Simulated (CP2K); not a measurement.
# A workflow on SiBrCl3 (SMILES Cl[Si](Cl)(Cl)Br), part 3 of 3

CP2K 2026.2.

## (4) Energy and gradient at B3LYP/pcseg-1 (run 7)

Contents of run.inp:

```
&GLOBAL
 PROJECT_NAME run
 RUN_TYPE ENERGY_FORCE
 PRINT_LEVEL MEDIUM
&END GLOBAL

&FORCE_EVAL
 METHOD QS
 &DFT
  BASIS_SET_FILE_NAME ./pcseg_1.basis
  POTENTIAL_FILE_NAME POTENTIAL
  &QS
   METHOD GAPW
   EPS_DEFAULT 1.0E-10
  &END QS
  &MGRID
   CUTOFF 550
   REL_CUTOFF 50
   NGRIDS 4
  &END MGRID
  &POISSON
   PERIODIC NONE
   POISSON_SOLVER WAVELET
  &END POISSON
  &SCF
   SCF_GUESS ATOMIC
   EPS_SCF 1.0E-06
   MAX_SCF 100
   ADDED_MOS 5
   &DIAGONALIZATION
    ALGORITHM STANDARD
   &END DIAGONALIZATION
   &MIXING
    METHOD DIRECT_P_MIXING
    ALPHA 0.4
   &END MIXING
  &END SCF
  &XC
   &XC_FUNCTIONAL
    &HYB_GGA_XC_B3LYP
    &END HYB_GGA_XC_B3LYP
   &END XC_FUNCTIONAL
   &HF
    FRACTION 0.2
    &SCREENING
     EPS_SCHWARZ 1.0E-09
    &END SCREENING
    &MEMORY
     MAX_MEMORY 1750
    &END MEMORY
   &END HF
  &END XC
  &PRINT
   &MOMENTS
    PERIODIC F
    REFERENCE COM
    MAX_MOMENT 1
   &END MOMENTS
   &MO ON
    ENERGIES T
    OCCUPATION_NUMBERS T
    NDIGITS 6
    &EACH
     QS_SCF 0
    &END EACH
    ADD_LAST NUMERIC
   &END MO
   &HIRSHFELD OFF
   &END HIRSHFELD
  &END PRINT
 &END DFT
 &SUBSYS
  &CELL
   ABC 10.2 10.2 10.2
   PERIODIC NONE
  &END CELL
  &COORD
   Cl     4.044700     4.434200     6.717200
   Si     4.901000     4.609300     4.892400
   Cl     6.588100     3.493700     4.836400
   Cl     3.611900     3.942200     3.482800
   Br     5.392000     6.706300     4.507700
  &END COORD
  &KIND Cl
   BASIS_SET pcseg-1
   POTENTIAL ALL
  &END KIND
  &KIND Si
   BASIS_SET pcseg-1
   POTENTIAL ALL
  &END KIND
  &KIND Br
   BASIS_SET pcseg-1
   POTENTIAL ALL
  &END KIND
 &END SUBSYS
 &PRINT
  &FORCES ON
  &END FORCES
 &END PRINT
&END FORCE_EVAL
```

Launch:

```sh
OMP_NUM_THREADS=2 cp2k.psmp -i run.inp > run.out 2>&1
```

The program printed (excerpt; [...] marks lines left out):

```text
[...]
 FUNCTIONAL| HYB_GGA_XC_B3LYP:
[...]
 QS| Method:                                                                GAPW
[...]
 QS| Density cutoff [a.u.]:                                                275.0
[...]
 QS| Relative density cutoff [a.u.]:                                        25.0
[...]
                             - Atoms:                                          5
[...]
                             - Spherical basis functions:                     99
[...]
 Number of electrons:                                                        100
[...]
  *** SCF run converged in    12 steps ***
[...]
  Overlap energy of the core charge distribution:               0.00000010211030
  Self energy of the core charge distribution:              -1413.31992628085686
  Core Hamiltonian energy:                                  -3034.11079854964964
  Hartree energy:                                             186.17137130031799
  Exchange-correlation energy:                                -26.22731891708882
  Hartree-Fock Exchange energy:                               -38.52486889640876
[...]
 ENERGY| Total FORCE_EVAL ( QS ) energy [hartree]          -4244.176856682782272
[...]
```

Wall time 78 s (2 threads of Intel Xeon Platinum 8488C (Sapphire Rapids), shared host); peak memory 1.4 GiB.

## (5) Overview of the runs

| run | level | cutoff | iteration cap | partner | energy (Eh) | dipole moment (D) | HOMO energy (eV) | LUMO energy (eV) | wall time |
| --- | --- | --- | --- | --- | --- | --- | --- | --- | --- |
| 1 | B3LYP/pcseg-1 | 200 | 100 | base | -4244.176305 | 0.40 | -8.93 | -1.32 | 42 s |
| 2 | UB3LYP/pcseg-1 | 200 | 40 | cation | not converged | – | – | – | 9 min |
| 3 | B3LYP/pcseg-1 | 280 | 100 | base | -4244.176887 | 0.40 | -8.93 | -1.32 | 47 s |
| 4 | UB3LYP/pcseg-1 | 280 | 40 | cation | not converged | – | – | – | 13 min |
| 5 | B3LYP/pcseg-1 | 400 | 100 | base | -4244.176860 | 0.40 | -8.93 | -1.32 | 60 s |
| 6 | UB3LYP/pcseg-1 | 400 | 40 | cation | not converged | – | – | – | 24 min |
| 7 | B3LYP/pcseg-1 | 550 | 100 | base | -4244.176857 | 0.40 | -8.93 | -1.32 | 78 s |

Convergence of the total energy of singlet SiBrCl3 with the cutoff, against the last point:

| cutoff | from the last (mEh) | wall time |
| --- | --- | --- |
| 200 Ry | +0.552 | 42 s |
| 280 Ry | -0.030 | 47 s |
| 400 Ry | -0.003 | 60 s |
| 550 Ry | +0.000 | 78 s |

Convergence of the HOMO energy of singlet SiBrCl3 with the cutoff, against the last point:

| cutoff | from the last (eV) | wall time |
| --- | --- | --- |
| 200 Ry | -0.0016 | 42 s |
| 280 Ry | +0.0000 | 47 s |
| 400 Ry | +0.0000 | 60 s |
| 550 Ry | +0.0000 | 78 s |

## (6) Outcome

The summary covers parts 1 to 3.

```
                                      quantity           value
            run 7, B3LYP/pcseg-1: total energy  -4244.17686 Eh
           run 7, B3LYP/pcseg-1: dipole moment          0.40 D
             run 7, B3LYP/pcseg-1: HOMO energy        -8.93 eV
             run 7, B3LYP/pcseg-1: LUMO energy        -1.32 eV
           run 7, B3LYP/pcseg-1: HOMO–LUMO gap         7.61 eV
run 7, B3LYP/pcseg-1: largest force on an atom      0.653 eV/Å
```

**Reading.** For the total energy of singlet SiBrCl3 to stay within 0.5 mEh of the last point, 280 Ry is the first point of the series from which all later ones do (47 s against 78 s). For the total energy of singlet SiBrCl3 to stay within 0.01 mEh of the last point, 400 Ry is the first point of the series from which all later ones do (60 s against 78 s). For the HOMO energy of singlet SiBrCl3 to stay within 0.001 eV of the last point, 280 Ry is the first point of the series from which all later ones do (47 s against 78 s). Over the runs the total energy spans 0.016 eV. All runs together took 50 min, the longest 24 min. 3 of the 7 runs did not end normally.
